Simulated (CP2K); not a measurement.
# BSiH5Se (SMILES B[SiH2][SeH]): a chain of runs

Wanted: a structure relaxation (GFN1-xTB), then the harmonic vibrations of BSiH5Se. 

The calculation is run with CP2K 2026.2.

2 further runs of the same task are left out: 2 set aside as unsound or not needed.

### 1 Starting point

BSiH5Se has 8 atoms, charge 0, and is taken as a singlet. As SMILES, `B[SiH2][SeH]`. All atoms were displaced at random from a relaxed shape. The run starts from this shape.

Bond lengths: B1–Si2 1.974 Å, Si2–Se3 2.497 Å, B1–H4 1.154 Å, B1–H5 1.168 Å, Si2–H6 1.378 Å, Si2–H7 1.481 Å, Se3–H8 1.429 Å. Angles: B1–Si2–Se3 61.6°, B1–Si2–H6 126.1°, B1–Si2–H7 124.1°, Se3–Si2–H6 103.1°, Se3–Si2–H7 101.4°, Si2–B1–H4 119.6°, Si2–B1–H5 117.6°, Si2–Se3–H8 92.2°, H6–Si2–H7 109.2°, H4–B1–H5 121.6°.

### 2 A structure relaxation at GFN1-xTB (run 1)

mol.inp

```
&GLOBAL
  PROJECT_NAME mol
  RUN_TYPE GEO_OPT
  PRINT_LEVEL LOW
&END GLOBAL

&MOTION
  &GEO_OPT
    OPTIMIZER BFGS
    MAX_ITER 100
    MAX_FORCE 1.0E-04
    RMS_FORCE 6.7E-05
  &END GEO_OPT
  &PRINT
    &TRAJECTORY
      &EACH
        GEO_OPT 1
      &END EACH
    &END TRAJECTORY
    &FORCES ON
      &EACH
        GEO_OPT 1
      &END EACH
    &END FORCES
    &RESTART OFF
    &END RESTART
    &RESTART_HISTORY OFF
    &END RESTART_HISTORY
  &END PRINT
&END MOTION

&FORCE_EVAL
  METHOD QUICKSTEP
  &DFT
    &QS
      METHOD XTB
      EPS_DEFAULT 1.0E-10
      &XTB
        GFN_TYPE TBLITE
        &TBLITE
          METHOD GFN1
        &END TBLITE
        CHECK_ATOMIC_CHARGES F
      &END XTB
    &END QS
    &POISSON
      PERIODIC NONE
      POISSON_SOLVER ANALYTIC
    &END POISSON
    &SCF
      SCF_GUESS ATOMIC
      EPS_SCF 1.0E-07
      MAX_SCF 150
      ADDED_MOS 8
      &DIAGONALIZATION
        ALGORITHM STANDARD
      &END DIAGONALIZATION
      &MIXING
        METHOD DIRECT_P_MIXING
        ALPHA 0.4
      &END MIXING
    &END SCF
    &PRINT
      &MOMENTS
        PERIODIC F
        REFERENCE COM
        MAX_MOMENT 1
      &END MOMENTS
      &MULLIKEN OFF
      &END MULLIKEN
      &HIRSHFELD OFF
      &END HIRSHFELD
    &END PRINT
  &END DFT
  &SUBSYS
    &CELL
      ABC 11.6 11.5 11.7
      PERIODIC NONE
    &END CELL
    &COORD
      B      4.987778     6.084978     5.134108
      Si     6.331602     6.883134     6.339415
      Se     6.622298     4.502094     5.644494
      H      3.992352     5.695551     5.568664
      H      5.138790     6.227598     3.984653
      H      6.334167     6.808761     7.715346
      H      7.607648     7.478322     5.881632
      H      5.970456     4.021678     6.822368
    &END COORD
  &END SUBSYS
&END FORCE_EVAL
```

The run is started by

```bash
$ OMP_NUM_THREADS=1 cp2k.psmp -i mol.inp > mol.out 2>&1
```

Log:

```text
CP2K| version string:                                       CP2K version 2026.2
[...]
 GLOBAL| Method name                                                        CP2K
[...]
 GLOBAL| Run type                                                        GEO_OPT
[...]
                             - Atoms:                                          8
[...]
                             - Spherical basis functions:                     32
[...]
 Number of electrons:                                                         18
[...]
  *** SCF run converged in    12 steps ***
[...]
 ENERGY| Total FORCE_EVAL ( QS ) energy [hartree]             -9.274056526817768
[...]
 OPT| Step number                                                              0
[...]
 OPT| Total energy [hartree]                                       -9.2740565268
[...]
 OPT| Step number                                                             31
[...]
 OPT| Total energy [hartree]                                       -9.2873730857
[...]
 OPT| Step number                                                             32
[...]
 OPT| Total energy [hartree]                                       -9.2873732986
[...]
 ***                    GEOMETRY OPTIMIZATION COMPLETED                      ***
[...]
  *** SCF run converged in     1 steps ***
[...]
  Fermi energy:                                                -0.32800090398320
[...]
 TB_DIPOLE| Moment [Debye]          0.17433345      -1.31464746       0.35996116
 TB_DIPOLE| Derivative [a.u.]       0.00000000       0.00000000       0.00000000
 ENERGY| Total FORCE_EVAL ( QS ) energy [hartree]             -9.287373298638915
[...]
```

Wall time 1.6 s (1 thread of Arm Neoverse N1, shared host); peak memory 0.14 GiB.

The path in brief:

```csv
step,energy from the first frame kept (eV),largest force (eV/Å)
1,0.0000,0.8080
3,-0.0714,0.2528
5,-0.0903,0.1547
7,-0.1027,0.1413
9,-0.1113,0.0916
11,-0.1145,0.1017
13,-0.1156,0.0248
15,-0.1160,0.0215
17,-0.1163,0.0191
19,-0.1165,0.0163
21,-0.1166,0.0142
23,-0.1167,0.0130
25,-0.1168,0.0096
27,-0.1168,0.0083
29,-0.1169,0.0075
31,-0.1169,0.0096
33,-0.1169,0.0044
```

After the run. Bond lengths: B1–Si2 1.951 Å, Si2–Se3 2.223 Å, B1–H4 1.203 Å, B1–H5 1.202 Å, Si2–H6 1.455 Å, Si2–H7 1.453 Å, Se3–H8 1.442 Å. Angles: B1–Si2–Se3 96.3°, B1–Si2–H6 117.9°, B1–Si2–H7 116.3°, Se3–Si2–H6 114.2°, Se3–Si2–H7 106.0°, Si2–B1–H4 123.1°, Si2–B1–H5 122.8°, Si2–Se3–H8 94.6°, H6–Si2–H7 105.6°, H4–B1–H5 111.0°.

### 3 The harmonic vibrations at GFN1-xTB (run 2)

molecule.xyz

```xyz
8

B      4.860879     6.369735     5.128656
Si     6.431435     6.516300     6.276273
Se     7.124773     4.421133     6.009462
H      3.836082     5.847106     5.480585
H      4.921504     6.435129     3.930008
H      6.227274     6.904022     7.663346
H      7.508804     7.361165     5.788559
H      6.074166     3.847477     6.813640
```

run.py

```python
import numpy as np
from ase.io import read
from ase.calculators.cp2k import CP2K
from ase.vibrations import Vibrations
from ase.thermochemistry import IdealGasThermo

atoms = read("molecule.xyz")
atoms.set_cell([11.7, 11.5, 11.7])
atoms.center()
inp = """
&FORCE_EVAL
  METHOD Quickstep
  &DFT
    &QS
      METHOD XTB
      EPS_DEFAULT 1.0E-10
      &XTB
        GFN_TYPE TBLITE
        &TBLITE
          METHOD GFN1
        &END TBLITE
        CHECK_ATOMIC_CHARGES F
      &END XTB
    &END QS
    &POISSON
      PERIODIC NONE
      POISSON_SOLVER ANALYTIC
    &END POISSON
    &SCF
      SCF_GUESS ATOMIC
      EPS_SCF 1.0E-08
      MAX_SCF 150
      ADDED_MOS 8
      &DIAGONALIZATION
        ALGORITHM STANDARD
      &END DIAGONALIZATION
      &MIXING
        METHOD DIRECT_P_MIXING
        ALPHA 0.4
      &END MIXING
    &END SCF
    &PRINT
      &MOMENTS
        PERIODIC F
        REFERENCE COM
        MAX_MOMENT 1
      &END MOMENTS
      &MULLIKEN OFF
      &END MULLIKEN
      &HIRSHFELD OFF
      &END HIRSHFELD
    &END PRINT
  &END DFT
  &SUBSYS
  &END SUBSYS
&END FORCE_EVAL
"""
cp2k = CP2K(command="cp2k.psmp -s", label="qs", inp=inp, basis_set=None, basis_set_file=None, potential_file=None, pseudo_potential=None, xc=None, cutoff=None, max_scf=None, charge=None, uks=False,
            force_eval_method=None, print_level="LOW", poisson_solver=None, stress_tensor=False)
atoms.calc = cp2k
energy = atoms.get_potential_energy()
print(f"energy {energy:.6f} eV")
vib = Vibrations(atoms, delta=0.02)
vib.run()
vib.summary()
modes = vib.get_energies()[-18:]
thermo = IdealGasThermo(vib_energies=modes, potentialenergy=energy, atoms=atoms, geometry="nonlinear", symmetrynumber=1, spin=0, ignore_imag_modes=True)
thermo.get_gibbs_energy(temperature=298.15, pressure=101325.0)
```

The run is started by

```bash
$ OMP_NUM_THREADS=1 python run.py
```

Log:

```text
energy -252.722280 eV
---------------------
  #    meV     cm^-1
---------------------
  0    1.9i     15.0i
  1    1.0i      7.8i
  2    0.5i      4.1i
  3    0.0i      0.0i
  4    0.0       0.0
  5    0.0       0.1
  6    7.3      59.0
  7   21.9     176.5
  8   40.4     325.9
  9   44.4     358.3
 10   54.6     440.7
 11   57.2     461.4
 12   74.6     601.7
 13   82.8     668.0
 14   87.0     702.0
 15   89.6     723.0
 16   95.0     766.0
 17  110.2     888.9
 18  151.4    1221.4
 19  270.8    2184.5
 20  272.7    2199.1
 21  292.0    2354.8
 22  301.1    2428.3
 23  303.4    2447.4
---------------------
Zero-point energy: 1.178 eV
Enthalpy components at T = 298.15 K:
===============================
Enthalpy components at T = 298.15 K:
===============================
E_pot               -252.722 eV
E_ZPE                  1.178 eV
Cv_trans (0->T)        0.039 eV
Cv_rot (0->T)          0.039 eV
Cv_vib (0->T)          0.091 eV
-------------------------------
U                   -251.376 eV
===============================
(C_v -> C_p)           0.026 eV
-------------------------------
H                   -251.350 eV
===============================

Entropy components at T = 298.15 K and P = 101325.0 Pa:
=================================================
{"":15s}{"S":13s}     {"T*S:13s}
S_trans (1 bar)    0.0017501 eV/K        0.522 eV
S_rot              0.0011148 eV/K        0.332 eV
S_elec             0.0000000 eV/K        0.000 eV
S_vib              0.0005486 eV/K        0.164 eV
S (1 bar -> P)    -0.0000011 eV/K       -0.000 eV
-------------------------------------------------
S                  0.0034124 eV/K        1.017 eV
=================================================

Free energy components at T = 298.15 K and P = 101325.0 Pa:
=======================
    H       -251.350 eV
 -T*S         -1.017 eV
-----------------------
    G       -252.368 eV
=======================
```

qs.out, cut to the lines that bear on the results:

```text
CP2K| version string:                                       CP2K version 2026.2
[...]
 GLOBAL| Method name                                                        CP2K
[...]
 GLOBAL| Run type                                                   ENERGY_FORCE
[...]
 *** WARNING in qs_kind_types.F:2330 :: Information provided in the input ***
[... 94 lines left out ...]
  Total energy (extrapolated to T->0):                         -9.28737329873502
[...]
  *** SCF run converged in    10 steps ***
[...]
 TB_DIPOLE| Moment [Debye]          0.16796520      -1.32199061       0.36269240
[... 42 lines left out ...]
 TB_DIPOLE| Dipole type                                             non-periodic
[...]
  *** SCF run converged in    11 steps ***
[...]
  Fermi energy:                                                -0.32675816465382
[...]
```

It took 4.2 s on 1 thread of Arm Neoverse N1, shared host; peak memory 0.14 GiB.

### 4 Results

| quantity | value |
| --- | --- |
| run 1, GFN1-xTB: total energy at the end | -9.28737 Eh |
| run 1, GFN1-xTB: dipole moment (from atomic charges alone) | 1.37 D |
| run 2, GFN1-xTB: lowest harmonic wavenumber | 59 cm⁻¹ |
| run 2, GFN1-xTB: highest harmonic wavenumber | 2447 cm⁻¹ |
| run 2, GFN1-xTB: zero-point energy | 113.7 kJ/mol |
| run 2, GFN1-xTB: ideal-gas entropy at 298.15 K (symmetry number 1 as used) | 78.7 cal/(mol K) |

In words: The dipole (run 1, GFN1-xTB) comes from point charges on the atoms alone, without atomic dipoles, so it is partial. The optimisation (run 1, GFN1-xTB) took 32 steps and changed the energy by -0.362 eV. All 18 modes (run 2, GFN1-xTB) are real, so the shape is a minimum at this level.
